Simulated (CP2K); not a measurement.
**SnSiH6 (SMILES [SiH3][SnH3]) at PM3**

What is the vertical ionisation energy of SnSiH6 at PM3? 

The calculation is run with CP2K 2026.2.

5 further runs of the same task are left out: 2 that didn't finish, 3 set aside as unsound or not needed. Runs told in other sessions of the task aren't counted.

### 1 The molecule

SnSiH6 has 8 atoms, charge 0, and is taken as a singlet. As SMILES, `[SiH3][SnH3]`. The shape is that of a PBE0-D4/def2-TZVP optimisation.

Bond lengths: Si1–Sn2 2.560 Å, Si1–H3 1.487 Å, Si1–H4 1.487 Å, Si1–H5 1.487 Å, Sn2–H6 1.708 Å, Sn2–H7 1.708 Å, Sn2–H8 1.708 Å. Some angles: Si1–Sn2–H6 110.7°, Si1–Sn2–H7 110.8°, Si1–Sn2–H8 110.8°, Sn2–Si1–H3 110.2°, Sn2–Si1–H4 110.2°, Sn2–Si1–H5 110.2°, H6–Sn2–H7 108.2°, H6–Sn2–H8 108.2°, H7–Sn2–H8 108.2°, H3–Si1–H4 108.8°.

### 2 A single-point energy at PM3

Input file molecule.xyz:

```xyz
8

Si    -0.621900     0.121300    -1.152100
Sn     0.611700    -0.129400     1.077500
H     -2.070400     0.355200    -0.912500
H     -0.465000    -1.112000    -1.967300
H     -0.071600     1.272400    -1.915300
H      0.450400     1.285900     2.019300
H      2.276200    -0.410700     0.820500
H     -0.017200    -1.439600     1.974000
```

Input file calc.inp:

```
&GLOBAL
 PROJECT_NAME calc
 RUN_TYPE ENERGY
 PRINT_LEVEL MEDIUM
&END
&FORCE_EVAL
 METHOD QS
 &DFT
  &QS
   METHOD PM3
   EPS_DEFAULT 1.0E-10
   &SE
    &COULOMB
     CUTOFF [angstrom] 50
     RC_RANGE [angstrom] 0
    &END
    &EXCHANGE
     CUTOFF [angstrom] 50
     RC_RANGE [angstrom] 0
    &END
   &END
  &END
  &POISSON
   PERIODIC NONE
   POISSON_SOLVER ANALYTIC
  &END
  &SCF
   SCF_GUESS ATOMIC
   EPS_SCF 1.0E-07
   MAX_SCF 30
   &OT
    MINIMIZER DIIS
    PRECONDITIONER FULL_SINGLE_INVERSE
   &END
   &OUTER_SCF
    EPS_SCF 1.0E-07
    MAX_SCF 8
   &END
  &END
  &PRINT
   &MOMENTS
    PERIODIC F
    REFERENCE COM
    MAX_MOMENT 1
   &END
   &MO_CUBES
    NLUMO 5
    NHOMO -1
    WRITE_CUBE F
   &END
   &HIRSHFELD OFF
   &END
  &END
 &END
 &SUBSYS
  &CELL
   ABC 12.3 10.7 12
   PERIODIC NONE
  &END
  &TOPOLOGY
   COORD_FILE_NAME molecule.xyz
   COORD_FILE_FORMAT XYZ
   &CENTER_COORDINATES
   &END
  &END
 &END
&END
```

The run is started by

```sh
$ OMP_NUM_THREADS=1 cp2k.psmp calc.inp > calc.out
```

What it wrote:

```text
CP2K| version string:                                       CP2K version 2026.2
[...]
 GLOBAL| Method name                                                        CP2K
[...]
 GLOBAL| Run type                                                         ENERGY
[...]
                             - Atoms:                                          8
[...]
                             - Spherical basis functions:                     14
[...]
 Number of electrons:                                                         14
[...]
     1 OT DIIS     0.80E-01    0.0     0.22821176        -7.0140107126 -7.01E+00
[...]
    17 OT DIIS     0.80E-01    0.0     0.00000002        -9.0084929659 -7.19E-13
  *** SCF run converged in    17 steps ***
  Core-core repulsion energy [eV]:                            385.22469334231141
  Core Hamiltonian energy [eV]:                              -330.44286498634165
  Two-electron integral energy [eV]:                         -599.83077684006071
  Electronic energy [eV]:                                    -630.35825340637200
  Total energy [eV]:                                         -245.13356006406059
  Atomic reference energy [eV]:                               246.50318024456874
  Heat of formation [kcal/mol]:                                31.58419418655194
[...]
 SE_DIPOLE| Moment [Debye]          0.66354186      -0.13565471       1.19882205
 SE_DIPOLE| Derivative [a.u.]       0.00000000       0.00000000       0.00000000
 *** WARNING in qs_scf_post_se.F:140 :: Printing of MO cube files not ***
 *** implemented for Semi-Empirical method.                           ***
 ENERGY| Total FORCE_EVAL ( QS ) energy [hartree]             -9.008492965895163
[...]
```

It took 0.46 s on 1 thread of Arm Neoverse V2, shared host.

### 3 The doublet cation, same level

molecule.xyz is that of step 2.

Input file molecule.inp:

```
&GLOBAL
  PROJECT_NAME molecule
  RUN_TYPE ENERGY
  PRINT_LEVEL MEDIUM
&END GLOBAL

&FORCE_EVAL
  METHOD QS
  &DFT
    CHARGE 1
    MULTIPLICITY 2
    UNRESTRICTED_KOHN_SHAM T
    &QS
      METHOD PM3
      EPS_DEFAULT 1.0E-10
      &SE
        &COULOMB
          CUTOFF [angstrom] 50
          RC_RANGE [angstrom] 0
        &END COULOMB
        &EXCHANGE
          CUTOFF [angstrom] 50
          RC_RANGE [angstrom] 0
        &END EXCHANGE
      &END SE
    &END QS
    ! isolated system
    &POISSON
      PERIODIC NONE
      POISSON_SOLVER ANALYTIC
    &END POISSON
    &SCF
      SCF_GUESS ATOMIC
      EPS_SCF 1.0E-07
      MAX_SCF 30
      &OT
        MINIMIZER DIIS
        PRECONDITIONER FULL_SINGLE_INVERSE
      &END OT
      &OUTER_SCF
        EPS_SCF 1.0E-07
        MAX_SCF 8
      &END OUTER_SCF
    &END SCF
    ! extra output
    &PRINT
      &MOMENTS
        PERIODIC F
        REFERENCE COM
        MAX_MOMENT 1
      &END MOMENTS
      &MO_CUBES
        NLUMO 5
        NHOMO -1
        WRITE_CUBE F
      &END MO_CUBES
      &HIRSHFELD OFF
      &END HIRSHFELD
    &END PRINT
  &END DFT
  ! atoms, cell and kinds
  &SUBSYS
    &CELL
      ABC 12.3 10.7 12
      PERIODIC NONE
    &END CELL
    &TOPOLOGY
      COORD_FILE_NAME molecule.xyz
      COORD_FILE_FORMAT XYZ
      &CENTER_COORDINATES
      &END CENTER_COORDINATES
    &END TOPOLOGY
  &END SUBSYS
&END FORCE_EVAL
```

The run is started by

```sh
$ OMP_NUM_THREADS=1 cp2k.psmp -i molecule.inp -o molecule.out
```

What it wrote:

```text
CP2K| version string:                                       CP2K version 2026.2
[...]
 GLOBAL| Method name                                                        CP2K
[...]
 GLOBAL| Run type                                                         ENERGY
[...]
                             - Atoms:                                          8
[...]
                             - Spherical basis functions:                     14
[...]
 Number of electrons:                                                          7
[...]
     1 OT DIIS     0.80E-01    0.0     0.13629080        -6.6522742346 -6.65E+00
[...]
    14 OT DIIS     0.80E-01    0.0     0.00000006        -8.6147339735 -2.06E-12
  *** SCF run converged in    14 steps ***
  Core-core repulsion energy [eV]:                            385.22469334231141
  Core Hamiltonian energy [eV]:                              -301.45342058555087
  Two-electron integral energy [eV]:                         -636.38021146383676
  Electronic energy [eV]:                                    -619.64352631746931
  Total energy [eV]:                                         -234.41883297515784
  Atomic reference energy [eV]:                               246.50318024456874
  Heat of formation [kcal/mol]:                               278.67169030263386
[...]
 SE_DIPOLE| Moment [Debye]          1.97904968      -0.40185276       3.57711565
 SE_DIPOLE| Derivative [a.u.]       0.00000000       0.00000000       0.00000000
 *** WARNING in qs_scf_post_se.F:140 :: Printing of MO cube files not ***
 *** implemented for Semi-Empirical method.                           ***
 ENERGY| Total FORCE_EVAL ( QS ) energy [hartree]             -8.614733973504883
[...]
```

Wall time 1 s (1 thread of Arm Neoverse V2, shared host).

### 4 Summary of results

Level: PM3.

```
                                          quantity           value
                      singlet SnSiH6: total energy     -9.00849 Eh
                     singlet SnSiH6: dipole moment          1.38 D
                 singlet SnSiH6: heat of formation   31.6 kcal/mol
                      doublet cation: total energy     -8.61473 Eh
                 doublet cation: heat of formation  278.7 kcal/mol
vertical ionisation energy (to the doublet cation)       10.715 eV
```

The vertical ionisation energy comes to 10.71 eV (1034 kJ/mol).
